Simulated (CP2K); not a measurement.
# GFN0-xTB run of C2H9NSi2 (SMILES [SiH3]C/C=N\[SiH3])

What is the energy difference between two shapes of C2H9NSi2 at GFN0-xTB? 

The results are computed with CP2K 2026.2.

4 further runs of the same task are left out: 1 that didn't finish, 3 set aside as unsound or not needed.

## (1) The system as given

The species is C2H9NSi2 (14 atoms), meant as a singlet with charge 0. SMILES: `[SiH3]C/C=N\[SiH3]`. The coordinates come from a GFN2-xTB relaxation. This is one conformer, not always the lowest.

Bond lengths: Si1–C2 1.900 Å, C2–C3 1.497 Å, C3–N4 1.252 Å, N4–Si5 1.725 Å, Si1–H6 1.463 Å, Si1–H7 1.464 Å, Si1–H8 1.464 Å, C2–H9 1.094 Å, C2–H10 1.094 Å, C3–H11 1.093 Å, Si5–H12 1.467 Å, Si5–H13 1.467 Å, Si5–H14 1.459 Å. Some angles: Si1–C2–C3 114.8°, C2–C3–N4 126.5°, C3–N4–Si5 131.8°, Si1–C2–H9 111.1°, Si1–C2–H10 111.0°, C3–C2–H9 107.3°, C3–C2–H10 107.3°, C2–Si1–H6 109.0°, C2–Si1–H7 109.1°, C2–Si1–H8 109.1°.

## (2) Energy and gradient at GFN0-xTB

qs.inp

```
&GLOBAL
    PROJECT qs
    RUN_TYPE ENERGY_FORCE
    PRINT_LEVEL MEDIUM
&END GLOBAL
&FORCE_EVAL
    METHOD QUICKSTEP
    &DFT
        &QS
            METHOD XTB
            EPS_DEFAULT 1.0E-10
            &XTB
                GFN_TYPE 0
                CHECK_ATOMIC_CHARGES F
            &END XTB
        &END QS
        &POISSON
            PERIODIC NONE
            POISSON_SOLVER ANALYTIC
        &END POISSON
        &SCF
            SCF_GUESS ATOMIC
            EPS_SCF 1.0E-07
            MAX_SCF 150
            ADDED_MOS 2
            &DIAGONALIZATION
                ALGORITHM STANDARD
            &END DIAGONALIZATION
            &MIXING
                METHOD DIRECT_P_MIXING
                ALPHA 0.4
            &END MIXING
            &SMEAR ON
                METHOD FERMI_DIRAC
                ELECTRONIC_TEMPERATURE [K] 300
            &END SMEAR
        &END SCF
        &PRINT
            &MOMENTS
                PERIODIC F
                REFERENCE COM
                MAX_MOMENT 1
            &END MOMENTS
            &MO ON
                ENERGIES T
                OCCUPATION_NUMBERS T
                NDIGITS 6
                &EACH
                    QS_SCF 0
                &END EACH
                ADD_LAST NUMERIC
            &END MO
            &HIRSHFELD OFF
            &END HIRSHFELD
        &END PRINT
    &END DFT
    &SUBSYS
        &CELL
            ABC 14.2 12.1 13.2
            PERIODIC NONE
        &END CELL
        &COORD
            UNIT bohr
            Si    -3.8900201     1.6873931     2.1937264
            C     -0.9415182     0.9357735     0.2872384
            C      0.0967918    -1.6651133     0.6832116
            N      2.0123694    -2.5884713    -0.3527363
            Si     4.1199809    -1.3600737    -2.5158680
            H     -4.6830626     4.2781132     1.6424933
            H     -3.3155056     1.4289353     4.8878522
            H     -5.8971549    -0.0835637     1.4936395
            H     -1.2905129     1.1563990    -1.7383402
            H      0.5764987     2.2740397     0.7094410
            H     -0.9243406    -2.8723648     2.0119914
            H      2.8466078    -0.6320945    -4.8679345
            H      5.4063931     0.8792896    -1.5092298
            H      5.8834544    -3.4382811    -2.9254850
        &END COORD
        &TOPOLOGY
            &CENTER_COORDINATES
            &END CENTER_COORDINATES
        &END TOPOLOGY
    &END SUBSYS
    &PRINT
        &FORCES ON
        &END FORCES
    &END PRINT
&END FORCE_EVAL
```

On the command line:

```bash
OMP_NUM_THREADS=1 cp2k.psmp -i qs.inp > qs.out 2>&1
```

The log of the run:

```text
CP2K| version string:                                       CP2K version 2026.2
[...]
 GLOBAL| Method name                                                        CP2K
[...]
 GLOBAL| Run type                                                   ENERGY_FORCE
[...]
                             - Atoms:                                         14
[...]
                             - Spherical basis functions:                     48
[...]
 Number of electrons:                                                         30
[...]
  Fermi energy:                                                -0.32834126135489
[...]
 TB_DIPOLE| Moment [Debye]         -2.24060949       1.95480636       0.81135648
 TB_DIPOLE| Derivative [a.u.]       0.00000000       0.00000000       0.00000000
[...]
 ENERGY| Total FORCE_EVAL ( QS ) energy [hartree]            -15.863679273625840
 FORCES| Atomic forces [hartree/bohr]
 FORCES|   Atom     x               y               z               |f|
 FORCES|      1  5.71081555E-03 -7.82368470E-04 -4.00760257E-03   7.02042684E-03
 FORCES|      2 -1.37031968E-03 -5.81166647E-03  3.69944964E-03   7.02418471E-03
 FORCES|      3 -1.72635487E-02  6.21303813E-03  1.03548313E-02   2.10678544E-02
 FORCES|      4  1.43628566E-02 -2.05994980E-03 -1.00051469E-02   1.76249258E-02
 FORCES|      5  3.15738516E-03  5.09025900E-03 -4.70716322E-03   7.61821523E-03
 FORCES|      6  6.94474298E-04 -3.03353845E-03  8.22489380E-04   3.21887229E-03
 FORCES|      7 -6.89547729E-04  8.06279990E-05 -3.47222148E-03   3.54094605E-03
 FORCES|      8  2.70419786E-03  2.06182354E-03  9.92743686E-04   3.54250510E-03
 FORCES|      9 -2.54478323E-03  5.87662649E-04 -1.42184465E-03   2.97370329E-03
 FORCES|     10  1.04353795E-04  2.15705162E-03  2.02718343E-03   2.96196456E-03
 FORCES|     11 -3.44649417E-03  1.19098490E-03  2.05108237E-03   4.18374306E-03
 FORCES|     12  1.25429624E-03 -2.55962033E-03  4.24011282E-03   5.10915570E-03
 FORCES|     13 -2.18038075E-03 -4.58466755E-03 -2.98134759E-04   5.08548141E-03
[...]
```

Wall time 0.18 s (1 thread of Arm Neoverse V2, shared host).

## (3) The distorted shape at the same level

molecule.inp

```
&GLOBAL
   PROJECT molecule
   RUN_TYPE ENERGY_FORCE
   PRINT_LEVEL MEDIUM
&END GLOBAL

&FORCE_EVAL
   METHOD QS
   &DFT
      CHARGE 0
      MULTIPLICITY 1
      &QS
         METHOD XTB
         EPS_DEFAULT 1.0E-10
         &XTB
            GFN_TYPE 0
            CHECK_ATOMIC_CHARGES F
         &END XTB
      &END QS
      &POISSON
         PERIODIC NONE
         POISSON_SOLVER ANALYTIC
      &END POISSON
      &SCF
         SCF_GUESS ATOMIC
         EPS_SCF 1.0E-07
         MAX_SCF 150
         ADDED_MOS 2
         &DIAGONALIZATION
            ALGORITHM STANDARD
         &END DIAGONALIZATION
         &MIXING
            METHOD DIRECT_P_MIXING
            ALPHA 0.4
         &END MIXING
         &SMEAR ON
            METHOD FERMI_DIRAC
            ELECTRONIC_TEMPERATURE [K] 300
         &END SMEAR
      &END SCF
      &PRINT
         &MOMENTS
            PERIODIC F
            REFERENCE COM
            MAX_MOMENT 1
         &END MOMENTS
         &MO ON
            ENERGIES T
            OCCUPATION_NUMBERS T
            NDIGITS 6
            &EACH
               QS_SCF 0
            &END EACH
            ADD_LAST NUMERIC
         &END MO
         &HIRSHFELD OFF
         &END HIRSHFELD
      &END PRINT
   &END DFT
   &SUBSYS
      &CELL
         ABC [angstrom] 14.1 12 13.1
         PERIODIC NONE
      &END CELL
      &COORD
         UNIT bohr
         Si    -3.7675791     1.6983536     2.0929756
         C     -0.8870639     0.9507137     0.2585221
         C     -0.0511360    -1.7267599     0.7682852
         N      1.9857337    -2.5874584    -0.2727801
         Si     4.0738867    -1.3158201    -2.5323369
         H     -4.7715018     4.2584525     1.6113846
         H     -3.2078290     1.3451600     4.8406733
         H     -5.7086831    -0.0301770     1.4972300
         H     -1.1397619     1.2371565    -1.9059211
         H      0.5141529     2.2228565     0.8589202
         H     -0.9509877    -2.8345098     2.1574928
         H      2.9139917    -0.7284724    -4.8443280
         H      5.4474322     0.9211716    -1.5724959
         H      5.7922506    -3.3479579    -2.9945507
      &END COORD
      &TOPOLOGY
         &CENTER_COORDINATES
         &END CENTER_COORDINATES
      &END TOPOLOGY
   &END SUBSYS
   &PRINT
      &FORCES ON
      &END FORCES
   &END PRINT
&END FORCE_EVAL
```

On the command line:

```bash
OMP_NUM_THREADS=1 cp2k.psmp -i molecule.inp > molecule.out 2>&1
```

The log of the run:

```text
CP2K| version string:                                       CP2K version 2026.2
[...]
 GLOBAL| Method name                                                        CP2K
[...]
 GLOBAL| Run type                                                   ENERGY_FORCE
[...]
                             - Atoms:                                         14
[...]
                             - Spherical basis functions:                     48
[...]
 Number of electrons:                                                         30
[...]
  Fermi energy:                                                -0.33867729352629
[...]
 TB_DIPOLE| Moment [Debye]         -2.36525314       1.93314450       0.33060458
 TB_DIPOLE| Derivative [a.u.]       0.00000000       0.00000000       0.00000000
[...]
 ENERGY| Total FORCE_EVAL ( QS ) energy [hartree]            -15.854357575306651
 FORCES| Atomic forces [hartree/bohr]
 FORCES|   Atom     x               y               z               |f|
 FORCES|      1  6.45132972E-04  1.37007696E-02  1.23628650E-02   1.84653111E-02
 FORCES|      2 -2.80843765E-02 -2.63116900E-02 -3.26708944E-02   5.04819233E-02
 FORCES|      3  4.31854027E-02  2.24704947E-02 -3.02392189E-02   5.73089216E-02
 FORCES|      4 -1.47175728E-02  7.55158154E-03  1.51208709E-03   1.66108320E-02
 FORCES|      5  2.42387672E-03  3.99580372E-03  2.04519787E-02   2.09791577E-02
 FORCES|      6  4.81872082E-03 -5.45028594E-03  2.13322108E-03   7.58131383E-03
 FORCES|      7 -6.78501331E-04  3.27551364E-03 -1.02572362E-02   1.07888947E-02
 FORCES|      8 -1.12253477E-02 -1.09275889E-02 -4.32582526E-03   1.62521812E-02
 FORCES|      9  4.06862813E-03 -4.94277928E-03  3.24182444E-02   3.30443243E-02
 FORCES|     10  2.45927770E-02  1.71615161E-02  6.91942233E-03   3.07766262E-02
 FORCES|     11 -1.52224796E-02 -1.10611514E-02  1.43198622E-02   2.36459597E-02
 FORCES|     12 -1.12464193E-02  5.02123769E-03 -1.32415287E-02   1.80840498E-02
 FORCES|     13 -5.40612546E-03 -6.84053725E-03 -4.53713784E-04   8.73069290E-03
[...]
```

Run time: 0.18 s. Hardware: 1 thread of Arm Neoverse V2, shared host.

## (4) What came out

Level: GFN0-xTB.

| quantity | value |
| --- | --- |
| first shape: total energy | -15.86368 Eh |
| first shape: dipole moment (from atomic charges alone) | 3.08 D |
| first shape: HOMO energy | -11.48 eV |
| first shape: LUMO energy | -8.04 eV |
| first shape: HOMO–LUMO gap | 3.44 eV |
| first shape: dispersion energy | -13.11 kJ/mol |
| first shape: largest force on an atom | 1.083 eV/Å |
| distorted shape: total energy | -15.85436 Eh |
| distorted shape: dipole moment (from atomic charges alone) | 3.07 D |
| distorted shape: HOMO energy | -11.47 eV |
| distorted shape: LUMO energy | -8.32 eV |
| distorted shape: HOMO–LUMO gap | 3.15 eV |
| distorted shape: dispersion energy | -13.23 kJ/mol |
| distorted shape: largest force on an atom | 2.947 eV/Å |
| energy change with the atoms displaced | 0.254 eV |

What this shows: With the atoms displaced the energy rises by 0.25 eV (24.5 kJ/mol). The first shape isn't relaxed at this level, so the change isn't measured from a minimum. The largest force (first shape) is 1.08 eV/Å: the shape isn't a stationary point for this species at this level. The dipole (first shape) comes from point charges on the atoms alone, without atomic dipoles, so it is partial. The dipole (distorted shape) comes from point charges on the atoms alone, without atomic dipoles, so it is partial.
